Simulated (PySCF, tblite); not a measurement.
# Be₃S₃: changes of charge

Wanted: changes of charge for Be₃S₃.

Programs: tblite 0.8.0 and PySCF 2.14.0, with routines of our own; each step states its level. All values are computed. Atoms count from 0.

## (1) The starting structure

6 atoms, charge 0, multiplicity 1; geometry from: start built from the parent or by distance geometry.

## (2) Geometry optimisation with GFN2-xTB

The job: settings as JSON, then the geometry in Å.

```
{"job": {"kind": "relax", "xc": "GFN2-xTB", "basis": "xTB"}, "charge": 0, "multiplicity": 1}
Be     0.635200     1.212200    -0.306700
S     -1.216300     1.771400    -0.411200
Be    -1.380500    -0.090400     0.051300
S     -0.962100    -1.875400     0.447000
Be     0.774800    -1.140400     0.261600
S      2.155200     0.126600    -0.085100
```

On the command line:

```sh
> OMP_NUM_THREADS=1 python redox_run.py task.json out
```

This one command runs all jobs of the session in turn.

Standard output:

```text
step      E/eV     max force
  0    -325.17430    0.676
  1    -325.18974    0.308
  2    -325.19362    0.057
  3    -325.19374    0.045
  4    -325.19399    0.026
  5    -325.19402    0.021
  6    -325.19413    0.031
  7    -325.19420    0.031
  8    -325.19428    0.032
  9    -325.19433    0.023
 10    -325.19436    0.013
 11    -325.19437    0.007
```

Hardware: 1 thread of Arm Neoverse V1, shared host.

Step by step:

```
step  energy from step 0 (eV)  largest force (eV/Å)
   0                   0.0000                0.6756
   1                  -0.0154                0.3077
   2                  -0.0193                0.0573
   3                  -0.0194                0.0447
   4                  -0.0197                0.0261
   5                  -0.0197                0.0211
   6                  -0.0198                0.0314
   7                  -0.0199                0.0310
   8                  -0.0200                0.0324
   9                  -0.0200                0.0229
  10                  -0.0201                0.0125
  11                  -0.0201                0.0066
```

Close pairs (by a distance rule), those that changed most:

```
  bond  before (Å)  after (Å)  change (Å)
Be0–S1       1.937      1.906      -0.031
Be2–S3       1.876      1.906      +0.030
Be0–S5       1.881      1.906      +0.025
S1–Be2       1.925      1.905      -0.020
S3–Be4       1.895      1.905      +0.010
Be4–S5       1.906      1.906      +0.000
```

The next job starts from the end point, and lists it.

## (3) Vibrational analysis with GFN2-xTB

The job: settings as JSON, then the geometry in Å.

```
{"job": {"kind": "ir", "xc": "GFN2-xTB", "basis": "xTB"}, "charge": 0, "multiplicity": 1}
Be     0.622099     1.219719    -0.310940
S     -1.201733     1.763893    -0.403545
Be    -1.394888    -0.079502     0.038589
S     -0.962049    -1.886751     0.461526
Be     0.777694    -1.139122     0.249354
S      2.165122     0.125744    -0.078123
```

Standard output:

```text
mode    cm-1     km/mol
  1     168.8     62.61
  2     169.5     61.83
  3     198.7      0.01
  4     198.7      0.01
  5     203.4    171.73
  6     239.6      0.01
  7     371.6     56.49
  8     372.5     56.96
  9     426.0      0.00
 10     753.1      0.00
 11     934.1    313.59
 12     934.6    313.70
ZPE 29.730  H(298)-E 51.596  G(298)-E -50.897 kJ/mol  S 343.76 J/(mol K)
```

The strongest bands and the atoms that carry them (share of the mass-weighted mode):

```
cm⁻¹  km/mol                                 atoms
 169    62.6           Be2 40 %, S5 21 %, Be0 17 %
 170    61.8  Be4 35 %, Be0 26 %, S1 18 %, S3 14 %
 203   171.7          Be4 27 %, Be0 26 %, Be2 25 %
 372    56.5   S1 33 %, S3 26 %, Be2 18 %, S5 13 %
 372    57.0   S5 35 %, S3 22 %, Be4 16 %, S1 15 %
 934   313.6                    Be4 52 %, Be0 32 %
 935   313.7                    Be2 55 %, Be0 25 %
```

## (4) Geometry optimisation at BP86-D3(BJ)/def2-SVP

The job, as its differences from that of step 3:

```diff
@@ -1,2 +1,2 @@
-{"job": {"kind": "ir", "xc": "GFN2-xTB", "basis": "xTB"}, "charge": 0, "multiplicity": 1}
+{"job": {"xc": "BP86", "basis": "def2-SVP", "d3": "d3bj", "grid": 1, "kind": "geom"}, "charge": 0, "multiplicity": 1}
 Be     0.622099     1.219719    -0.310940
```

Standard output:

```text
step   0  E = -1238.78574119  max force = 0.006632
step   1  E = -1238.78611331  max force = 0.000421
step   2  E = -1238.78610834  max force = 0.000631
step   3  E = -1238.78610409  max force = 0.000817
step   4  E = -1238.78611452  max force = 0.000567
step   5  E = -1238.78612391  max force = 0.000306
optimisation converged
```

Run time: 16 s. Hardware: 1 thread of Arm Neoverse V1, shared host.

Step by step:

```
step  energy from step 0 (eV)  largest force component (eV/Å)
   0                   0.0000                          0.3410
   1                  -0.0101                          0.0216
   2                  -0.0100                          0.0324
   3                  -0.0099                          0.0420
   4                  -0.0102                          0.0292
   5                  -0.0104                          0.0157
```

Close pairs (by a distance rule), those that changed most:

```
  bond  before (Å)  after (Å)  change (Å)
S3–Be4       1.905      1.922      +0.016
Be4–S5       1.906      1.922      +0.016
S1–Be2       1.905      1.921      +0.016
Be2–S3       1.906      1.921      +0.015
Be0–S1       1.906      1.920      +0.015
Be0–S5       1.906      1.920      +0.014
```

The next job starts from the end point, and lists it.

```
                         at the end point                value
  point group (found at 0.08 Å tolerance)                  D3h
rotational constants (GHz, main isotopes)  1.974, 1.968, 0.985
                        dipole moment (D)                 0.03
```

## (5) Single point (Be3S3): B3LYP-D3(BJ)/ma-def2-SVP

Geometry: BP86-D3(BJ)/def2-SVP.

The job: settings as JSON, then the geometry in Å.

```
{"job": {"kind": "sp", "xc": "B3LYP", "basis": "ma-def2-SVP", "d3": "d3bj", "grid": 2}, "charge": 0, "multiplicity": 1}
Be     0.595910     1.273078    -0.187332
S     -1.255940     1.764123    -0.320847
Be    -1.402529    -0.130609    -0.038391
S     -0.921474    -1.965986     0.262826
Be     0.813649    -1.142400     0.195391
S      2.174828     0.205597     0.044253
```

Standard output:

```text
coarse grid: 8064 points
cycle   1  E = -1238.6123855974  dE =  7.438e-01  |g| = 3.650e-01  |ddm| = 4.944e+00
cycle   2  E = -1238.5890740918  dE =  2.331e-02  |g| = 4.666e-01  |ddm| = 1.449e+00
cycle   3  E = -1238.6597892765  dE = -7.072e-02  |g| = 5.842e-02  |ddm| = 8.341e-01
cycle   4  E = -1238.6609895798  dE = -1.200e-03  |g| = 1.684e-02  |ddm| = 1.831e-01
cycle   5  E = -1238.6610975071  dE = -1.079e-04  |g| = 4.263e-04  |ddm| = 4.863e-02
cycle   6  E = -1238.6610975919  dE = -8.483e-08  |g| = 2.779e-04  |ddm| = 1.774e-03
final grid: 68328 points
cycle   7  E = -1238.7523866725  dE = -9.786e-06  |g| = 2.187e-03  |ddm| = 4.131e-02
cycle   8  E = -1238.7523859539  dE =  7.186e-07  |g| = 2.607e-03  |ddm| = 7.840e-03
cycle   9  E = -1238.7523881128  dE = -2.159e-06  |g| = 3.557e-04  |ddm| = 4.707e-03
cycle  10  E = -1238.7523881599  dE = -4.709e-08  |g| = 4.304e-05  |ddm| = 9.638e-04
cycle  11  E = -1238.7523881606  dE = -7.171e-10  |g| = 7.942e-06  |ddm| = 1.319e-04
converged SCF energy = -1238.7523881606
```

It took 2.2 s on 1 thread of Arm Neoverse V1, shared host.

## (6) Single point (Be₃S₃+ (doublet)): B3LYP-D3(BJ)/ma-def2-SVP

Geometry: BP86-D3(BJ)/def2-SVP, that of another charge or spin state.

The job: settings as JSON, then the geometry in Å.

```
{"job": {"kind": "sp", "xc": "B3LYP", "basis": "ma-def2-SVP", "d3": "d3bj", "grid": 2}, "charge": 1, "multiplicity": 2}
Be     0.595910     1.273078    -0.187332
S     -1.255940     1.764123    -0.320847
Be    -1.402529    -0.130609    -0.038391
S     -0.921474    -1.965986     0.262826
Be     0.813649    -1.142400     0.195391
S      2.174828     0.205597     0.044253
```

Standard output:

```text
final grid: 68328 points
cycle   1  E = -1238.3987371740  dE = -6.821e-12  |g| = 7.810e-06  |ddm| = 3.876e-05
converged SCF energy = -1238.3987371740
```

It took 26 s on 1 thread of Arm Neoverse V1, shared host.

## (7) Relaxing the molecule with GFN2-xTB

This step treats Be₃S₃+ (doublet).

The job: settings as JSON, then the geometry in Å.

```
{"job": {"kind": "relax", "xc": "GFN2-xTB", "basis": "xTB"}, "charge": 1, "multiplicity": 2}
Be     0.612200     1.267000    -0.192600
S     -1.266700     1.772800    -0.343900
Be    -1.385100    -0.138200    -0.035200
S     -0.924000    -1.951400     0.242200
Be     0.810400    -1.146200     0.206700
S      2.163800     0.203900     0.035500
```

Standard output:

```text
step      E/eV     max force
  0    -310.95097    0.616
  1    -310.96450    0.425
  2    -310.97628    0.126
  3    -310.97695    0.100
  4    -310.97747    0.053
  5    -310.97763    0.030
  6    -310.97768    0.027
  7    -310.97773    0.031
  8    -310.97785    0.039
  9    -310.97803    0.045
 10    -310.97825    0.043
 11    -310.97839    0.034
 12    -310.97845    0.026
 13    -310.97850    0.023
 14    -310.97853    0.018
 15    -310.97855    0.009
```

The steps of the relaxation:

```
step  energy from step 0 (eV)  largest force (eV/Å)
   0                   0.0000                0.6161
   1                  -0.0135                0.4249
   2                  -0.0253                0.1264
   3                  -0.0260                0.0999
   4                  -0.0265                0.0525
   5                  -0.0267                0.0300
   6                  -0.0267                0.0270
   7                  -0.0268                0.0306
   8                  -0.0269                0.0387
   9                  -0.0271                0.0454
  10                  -0.0273                0.0432
  11                  -0.0274                0.0344
  12                  -0.0275                0.0263
  13                  -0.0275                0.0230
  14                  -0.0276                0.0180
  15                  -0.0276                0.0095
```

Close pairs (by a distance rule), those that changed most:

```
  bond  before (Å)  after (Å)  change (Å)
Be2–S3       1.891      1.936      +0.045
Be0–S5       1.895      1.937      +0.042
S3–Be4       1.913      1.936      +0.023
Be4–S5       1.919      1.936      +0.017
Be0–S1       1.952      1.935      -0.017
S1–Be2       1.939      1.936      -0.003
```

The next job starts from the end point, and lists it.

## (8) Infrared spectrum with GFN2-xTB

The job: settings as JSON, then the geometry in Å.

```
{"job": {"kind": "ir", "xc": "GFN2-xTB", "basis": "xTB"}, "charge": 1, "multiplicity": 2}
Be     0.611177     1.299676    -0.191859
S     -1.258731     1.774945    -0.341515
Be    -1.433859    -0.130909    -0.050259
S     -0.927988    -1.974059     0.258597
Be     0.829563    -1.164566     0.199715
S      2.190526     0.202697     0.038072
```

Standard output:

```text
mode    cm-1     km/mol
  1      98.2    103.41
  2      99.0    104.72
  3     107.0      4.00
  4     114.6    128.32
  5     149.1      0.01
  6     149.6      0.00
  7     336.0     36.68
  8     336.8     36.03
  9     379.4      0.00
 10     714.3      0.00
 11     718.1     66.17
 12     718.4     65.14
ZPE 23.449  H(298)-E 48.050  G(298)-E -63.147 kJ/mol  S 372.96 J/(mol K)
```

Hardware: 1 thread of Arm Neoverse V1, shared host.

Which atoms move in the most intense modes:

```
cm⁻¹  km/mol                                  atoms
  98   103.4  Be2 28 %, S5 25 %, Be4 20 %, Be0 17 %
  99   104.7   Be0 31 %, Be4 30 %, S3 17 %, S1 15 %
 107     4.0  Be2 36 %, Be0 19 %, Be4 16 %, S1 13 %
 115   128.3           Be0 26 %, Be2 26 %, Be4 26 %
 336    36.7    S1 31 %, S3 28 %, Be2 19 %, S5 12 %
 337    36.0    S5 36 %, S3 19 %, S1 16 %, Be4 15 %
 718    66.2                     Be4 47 %, Be0 37 %
 718    65.1                     Be2 56 %, Be0 20 %
```

(Continued in part 2 of 2.)
